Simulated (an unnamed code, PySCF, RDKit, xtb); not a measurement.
# BNHSF: from the formula to a structure, part 2 of 2

Given the formula BNHSF and nothing else, which arrangement of the atoms is the most stable in the gas at 298.15 K, and what are its properties?

xtb, the unnamed code and PySCF; isolated molecules. The steps go on from the part before.

### 13 Frequencies after a tight-binding relaxation (GFN2-xTB)

Input file start.xyz:

```xyz
5
c973
B      0.622655    -0.399868    -0.252482
F      1.619390     0.270297    -0.762239
N     -0.085777    -0.577052     0.942794
S     -0.655582    -1.579266    -0.557925
H     -0.782657     0.112261     1.228952
```

The run is started by

```bash
$ xtb start.xyz --gfn 2 --ohess tight
```

The program printed, cut to the lines that bear on the results:

```text
* xtb version 6.7.1
[...]
          :  # basis functions                  23          :
[...]
          :  # electrons                        22          :
[...]
          :  Hamiltonian                  GFN2-xTB          :
[...]
          :  net charge                          0          :
          :  unpaired electrons                  0          :
[...]
   *** convergence criteria satisfied after 13 iterations ***
[...]
   *** GEOMETRY OPTIMIZATION CONVERGED AFTER 8 ITERATIONS ***
[...]
   *** convergence criteria satisfied after 3 iterations ***
[...]
         ::                     SUMMARY                     ::
         :::::::::::::::::::::::::::::::::::::::::::::::::::::
         :: total energy             -12.666028132251 Eh    ::
         :: gradient norm              0.000255005567 Eh/a0 ::
         :: HOMO-LUMO gap              2.811012856278 eV    ::
         ::.................................................::
         :: SCC energy               -12.741149469002 Eh    ::
         :: -> isotropic ES            0.054099554863 Eh    ::
         :: -> anisotropic ES         -0.001636195532 Eh    ::
         :: -> anisotropic XC          0.006578143211 Eh    ::
         :: -> dispersion             -0.002203836459 Eh    ::
         :: repulsion energy           0.075121336750 Eh    ::
         :: add. restraining           0.000000000000 Eh    ::
         :: total charge              -0.000000000000 e     ::
         :::::::::::::::::::::::::::::::::::::::::::::::::::::
[...]
        11        2.0000           -0.3789161             -10.3108 (HOMO)
        12                         -0.2756133              -7.4998 (LUMO)
[...]
     #   Z          covCN         q      C6AA      α(0)
     1   5          2.463     0.485    17.032     7.336
     2   9          0.722    -0.228    11.537     4.011
     3   7          2.601    -0.304    27.841     7.836
     4  16          1.801    -0.140   146.910    20.401
     5   1          0.860     0.187     1.175     1.698
[...]
          | TOTAL ENERGY              -12.666028132251 Eh   |
          | TOTAL ENTHALPY            -12.639503514035 Eh   |
          | TOTAL FREE ENERGY         -12.671817403960 Eh   |
          | GRADIENT NORM               0.000254970957 Eh/α |
[...]
```

### 14 Electronic excitations (TD-PBE0/def2-SVPD)

An in-house driver calls PySCF's response routines at TD-PBE0/def2-SVPD; it has no typed input.

The program printed:

```text
coarse grid: 5480 points
cycle   1  E = -577.6217606017  dE =  5.234e-01  |g| = 3.914e-01  |ddm| = 3.122e+00
cycle   2  E = -577.6013525810  dE =  2.041e-02  |g| = 5.418e-01  |ddm| = 9.276e-01
cycle   3  E = -577.6505888412  dE = -4.924e-02  |g| = 5.389e-02  |ddm| = 4.615e-01
cycle   4  E = -577.6510823816  dE = -4.935e-04  |g| = 3.115e-02  |ddm| = 1.017e-01
cycle   5  E = -577.6513392099  dE = -2.568e-04  |g| = 1.141e-02  |ddm| = 4.509e-02
cycle   6  E = -577.6513670751  dE = -2.787e-05  |g| = 2.484e-03  |ddm| = 1.501e-02
cycle   7  E = -577.6513685122  dE = -1.437e-06  |g| = 6.328e-04  |ddm| = 3.520e-03
final grid: 50928 points
cycle   8  E = -577.7051803984  dE = -1.197e-05  |g| = 8.008e-03  |ddm| = 3.617e-02
cycle   9  E = -577.7051268207  dE =  5.358e-05  |g| = 1.651e-02  |ddm| = 2.670e-02
cycle  10  E = -577.7051963859  dE = -6.957e-05  |g| = 4.885e-04  |ddm| = 1.873e-02
cycle  11  E = -577.7051964428  dE = -5.682e-08  |g| = 1.970e-04  |ddm| = 8.379e-04
cycle  12  E = -577.7051964503  dE = -7.546e-09  |g| = 5.761e-05  |ddm| = 2.104e-04
cycle  13  E = -577.7051964510  dE = -6.660e-10  |g| = 1.638e-05  |ddm| = 5.897e-05
converged SCF energy = -577.7051964510

Static polarisability (au): isotropic 40.136, principal 32.398 38.924 49.086

Singlet excitations
state   eV       nm        f      main configurations
  1   3.4335    361.1   0.00170   H->L 0.99
  2   5.3526    231.6   0.01116   H->L+1 0.86, H-1->L 0.10
  3   5.7821    214.4   0.01069   H-1->L 0.82
  4   5.9589    208.1   0.02131   H->L+2 0.93
  5   7.1677    173.0   0.02239   H->L+4 0.83, H-1->L+1 0.12
  6   7.1851    172.6   0.00952   H->L+3 0.88
  7   7.2909    170.1   0.01134   H-1->L+1 0.66, H-2->L 0.09
  8   7.4529    166.4   0.02863   H-3->L 0.64, H-2->L 0.19, H-1->L+1 0.09

Triplet excitations (Tamm-Dancoff, eV): 2.6443 4.6397 4.8587
```

The roots found:

| excited state | energy (eV) | strength |
| --- | --- | --- |
| 1 | 3.433 | 0.0017 |
| 2 | 5.353 | 0.0112 |
| 3 | 5.782 | 0.0107 |
| 4 | 5.959 | 0.0213 |
| 5 | 7.168 | 0.0224 |
| 6 | 7.185 | 0.0095 |
| 7 | 7.291 | 0.0113 |
| 8 | 7.453 | 0.0286 |

### 15 NMR shieldings (GIAO PBE0/pcSseg-1)

An in-house driver calls PySCF's response routines at GIAO PBE0/pcSseg-1; it has no typed input.

The program printed:

```text
coarse grid: 5480 points
cycle   1  E = -577.8574131737  dE =  5.510e-01  |g| = 4.264e-01  |ddm| = 2.180e+00
cycle   2  E = -577.8364518766  dE =  2.096e-02  |g| = 5.883e-01  |ddm| = 5.360e-01
cycle   3  E = -577.8890221335  dE = -5.257e-02  |g| = 5.329e-02  |ddm| = 3.047e-01
cycle   4  E = -577.8894786155  dE = -4.565e-04  |g| = 3.000e-02  |ddm| = 7.745e-02
cycle   5  E = -577.8896962602  dE = -2.176e-04  |g| = 1.159e-02  |ddm| = 3.520e-02
cycle   6  E = -577.8897236501  dE = -2.739e-05  |g| = 3.197e-03  |ddm| = 8.941e-03
cycle   7  E = -577.8897257620  dE = -2.112e-06  |g| = 6.728e-04  |ddm| = 2.524e-03
final grid: 50928 points
cycle   8  E = -577.9158294175  dE = -2.045e-05  |g| = 8.227e-03  |ddm| = 1.608e-02
cycle   9  E = -577.9157800603  dE =  4.936e-05  |g| = 1.641e-02  |ddm| = 1.791e-02
cycle  10  E = -577.9158449300  dE = -6.487e-05  |g| = 6.459e-04  |ddm| = 1.247e-02
cycle  11  E = -577.9158450031  dE = -7.308e-08  |g| = 2.892e-04  |ddm| = 5.606e-04
cycle  12  E = -577.9158450159  dE = -1.281e-08  |g| = 5.413e-05  |ddm| = 1.748e-04
cycle  13  E = -577.9158450165  dE = -6.128e-10  |g| = 1.397e-05  |ddm| = 4.748e-05
converged SCF energy = -577.9158450165

GIAO shielding tensors (ppm)
atom      isotropic    diamagn.    paramagn.     s11        s22        s33       span
  0 B       65.087     197.633    -132.546     47.451     69.474     78.336     30.885
  1 F      295.035     466.337    -171.302    129.073    264.842    491.189    362.116
  2 N      235.913     318.271     -82.358    120.359    220.860    366.521    246.162
  3 S      377.037    1055.265    -678.228   -293.744    645.221    779.633   1073.377
  4 H       29.663      30.857      -1.194     21.840     27.544     39.605     17.766
```

Isotropic shieldings, averaged over atoms that the bond graph makes equivalent (absolute, not shifts):

| atoms | shielding (ppm) |
| --- | --- |
| B1 | 65.1 |
| F2 | 295.0 |
| N3 | 235.9 |
| S4 | 377.0 |
| H5 | 29.66 |

### 16 The cation at the same geometry (PBE0/def2-TZVPD)

Input file input.yaml:

```yaml
crystal:
  periodic: [false, false, false]
  atoms:
    - {symbol: B, position_ang: [0.622655, -0.399868, -0.252482]}
    - {symbol: F, position_ang: [1.619390, 0.270297, -0.762239]}
    - {symbol: "N", position_ang: [-0.085777, -0.577052, 0.942794]}
    - {symbol: S, position_ang: [-0.655582, -1.579266, -0.557925]}
    - {symbol: H, position_ang: [-0.782657, 0.112261, 1.228952]}
basis:
  gaussian: {orbitals: def2-TZVPD}
total_charge: 1
magnetization: {spin_polarized: true, initial_magnetization: 1}
hamiltonian: {xc: {name: PBE0}}
```

The run is started by

```bash
$ dft run input.yaml --threads 1 --pin off --max-ram 2610MiB --events-out events.jsonl --progress --plain --runs-dir runs
```

The program printed:

```text
Warning: RAYON_NUM_THREADS=1 ignored (pool sized by the plan → 1); use --threads N
[... 2 set-up lines as earlier in the session ...]
  parameter a = 0.25
  parameter kappa = 0.804
  parameter beta = 0.06672455060314922
  exchange = (1 - a)*pbe_x(kappa = kappa, mu = beta*pi^2/3) + a*exact_x
  correlation = pbe_c(beta = beta)
907 factors; their error is unknown
mean field evaluation 1: about -15702.5522 eV, gradient 6.7e1 eV
mean field evaluation 2: about -15632.9356 eV, gradient 1.3e2 eV
mean field evaluation 4: about -15719.1505 eV, gradient 1.2e1 eV
mean field evaluation 8: about -15719.8300 eV, gradient 1.5e-1 eV
mean field evaluation 16: about -15719.8692 eV, gradient 3.3e-3 eV
mean field -15719.86920258 eV, -577.6945378848 hartree, gradient 2.9e-5 eV, S^2 0.762314; 0 other end points of the search recorded, 0 dependent functions left out
reference -15719.86923447 eV, -577.6945390568 hartree; 19, 18 occupied and 150, 151 virtual orbitals, 907 factors
Total energy: -15719.86923447 eV, -577.6945390568 hartree
```

Wall time 8.1 s (1 thread of Arm Neoverse V2, shared host).

Difference from the parent: 9.46 eV.

### 17 The anion at the same geometry (PBE0/def2-TZVPD)

Input file input.yaml:

```yaml
basis:
  gaussian:
    orbitals: def2-TZVPD
crystal:
  periodic: [false, false, false]
  atoms:
    - symbol: B
      position_ang: [0.622655, -0.399868, -0.252482]
    - symbol: F
      position_ang: [1.619390, 0.270297, -0.762239]
    - symbol: N
      position_ang: [-0.085777, -0.577052, 0.942794]
    - symbol: S
      position_ang: [-0.655582, -1.579266, -0.557925]
    - symbol: H
      position_ang: [-0.782657, 0.112261, 1.228952]
total_charge: -1
magnetization:
  spin_polarized: true
  initial_magnetization: 1
hamiltonian:
  xc: {name: PBE0}
scf:
  lower_state_search: "off"
```

The run is started by

```bash
$ dft run input.yaml --threads 1 --pin off --max-ram 2610MiB --events-out events.jsonl --progress --plain --runs-dir runs
```

The program printed, cut to the lines that bear on the results:

```text
Warning: RAYON_NUM_THREADS=1 ignored (pool sized by the plan → 1); use --threads N
[... 2 set-up lines as earlier in the session ...]
[...]
907 factors; their error is unknown
[...]
mean field -15729.27785305 eV, -578.0402994122 hartree, gradient 2.2e-6 eV, S^2 0.752491; 0 other end points of the search recorded, 0 dependent functions left out
reference -15729.27788570 eV, -578.0403006121 hartree; 20, 19 occupied and 149, 150 virtual orbitals, 907 factors
Total energy: -15729.27788570 eV, -578.0403006121 hartree
Checks for a lower state left out: stability, starts, cluster_reference, orbital_swaps, neighbouring_geometries, increment
```

Wall time 5.1 s (1 thread of Arm Neoverse V2, shared host).

Parent less the species with the added electron: -0.05 eV. The extra electron isn't bound at this geometry, so the number measures the basis, not the molecule.

### 18 The triplet at the same geometry (PBE0/def2-TZVPD)

Input file input.yaml:

```yaml
crystal:
  periodic: [false, false, false]
  atoms:
    - {symbol: B, position_ang: [0.622655, -0.399868, -0.252482]}
    - {symbol: F, position_ang: [1.619390, 0.270297, -0.762239]}
    - {symbol: N, position_ang: [-0.085777, -0.577052, 0.942794]}
    - {symbol: S, position_ang: [-0.655582, -1.579266, -0.557925]}
    - {symbol: H, position_ang: [-0.782657, 0.112261, 1.228952]}
basis:
  gaussian:
    orbitals: def2-TZVPD
magnetization:
  spin_polarized: true
  initial_magnetization: 2
hamiltonian:
  xc: {name: PBE0}
```

The run is started by

```bash
$ dft run input.yaml --threads 1 --pin off --max-ram 2610MiB --events-out events.jsonl --progress --plain --runs-dir runs
```

The program printed, cut to the lines that bear on the results:

```text
Warning: RAYON_NUM_THREADS=1 ignored (pool sized by the plan → 1); use --threads N
[... 7 set-up lines as earlier in the session ...]
907 factors; their error is unknown
mean field evaluation 1: about -15719.1628 eV, gradient 4.4e1 eV
mean field evaluation 2: about -15691.1452 eV, gradient 8.1e1 eV
mean field evaluation 4: about -15726.4697 eV, gradient 7.8e0 eV
mean field evaluation 8: about -15726.6705 eV, gradient 1.3e-1 eV
mean field evaluation 16: about -15726.7112 eV, gradient 3.0e-3 eV
mean field -15726.71121449 eV, -577.9459771848 hartree, gradient 5.3e-5 eV, S^2 2.019339; 0 other end points of the search recorded, 0 dependent functions left out
reference -15726.71126953 eV, -577.9459792076 hartree; 20, 18 occupied and 149, 151 virtual orbitals, 907 factors
Total energy: -15726.71126953 eV, -577.9459792076 hartree
```

Wall time 7.2 s (1 thread of Arm Neoverse V2, shared host).

It lies 2.61 eV above the singlet.

### 19 Stability of the closed-shell solution (PBE0/def2-SVP)

Changes to start.xyz since step 13:

```diff
@@ -1,3 +1,3 @@
 5
-c973
+
 B      0.622655    -0.399868    -0.252482
```

Input file job.py:

```python
from pyscf import gto, dft

mol = gto.M(
    atom='start.xyz',
    max_memory=1860,
    basis='def2-svp',
    verbose=3,
    charge=0,
)

ks = dft.RKS(mol, xc='pbe0')
ks = ks.density_fit(auxbasis='def2-universal-jkfit')
ks.grids.level = 3
ks.max_cycle = 100
ks.kernel()
if not ks.converged:
    ks = ks.newton().run(ks.mo_coeff, ks.mo_occ)

energy = ks.e_tot
print(f'total energy: {energy:.8f} hartree')
mo_i, mo_e, stable_i, stable_e = ks.stability(internal=True, external=True, return_status=True)
print('stable: internal', stable_i, 'external', stable_e)
```

The run is started by

```bash
$ OMP_NUM_THREADS=1 python job.py
```

The program printed:

```text
converged SCF energy = -577.68800637561
total energy: -577.68800638 hartree
<class 'pyscf.df.df_jk.DFRKS'> wavefunction is stable in the internal stability analysis
<class 'pyscf.df.df_jk.DFRKS'> wavefunction is stable in the real -> complex stability analysis
<class 'pyscf.df.df_jk.DFRKS'> wavefunction is stable in the RHF/RKS -> UHF/UKS stability analysis
stable: internal True external True
```

### 20 Results

This closing draws on all 2 parts.

| quantity | value |
| --- | --- |
| lowest structure found | FB1NS1, singlet, C1 |
| next finalist | FB=NS, singlet, 10.3 kcal/mol higher in G |
| share at equilibrium, among the finalists | 100.0 % |
| funnel | 35 starts, 10 minima at GFN2-xTB, 9 screening runs, 3 relaxed, 3 ranked |
| harmonic wavenumbers, lowest and highest (PBE0-D3(BJ)/def2-SVP) | 349 and 3561 cm⁻¹ |
| rotational constants, same geometry | 0.5109, 0.1562, 0.1208 cm⁻¹ |
| dipole moment (PBE0/def2-TZVPD) | 1.32 D |
| HOMO energy (PBE0/def2-TZVPD) | -7.02 eV |
| LUMO energy (PBE0/def2-TZVPD) | -1.78 eV |
| HOMO–LUMO gap (PBE0/def2-TZVPD) | 5.24 eV |
| lowest excitation (TD-PBE0/def2-SVPD) | 3.43 eV (f = 0.002) |
| strongest of the states computed, same level | 7.45 eV (f = 0.029) |
| lowest triplet excitation, same level, Tamm-Dancoff | 2.64 eV |
| vertical ionisation energy | 9.46 eV |
| vertical electron affinity | -0.05 eV (unbound: the value depends on the basis) |
| vertical triplet less singlet | +2.61 eV |

**Reading.** `FB1NS1` comes out lowest. Among the finalists first place is clear (10.3 kcal/mol); structures outside the list aren't covered. r2SCAN-D4/def2-SVP, PBE0-D3(BJ)/def2-SVP and MP2/def2-TZVPP already put its bonding pattern lowest among the structures in one piece; HF/def2-TZVPP favours the triplet FBN=S. Lowest found is not proven lowest: the search is finite, and each finalist counts with one conformer.
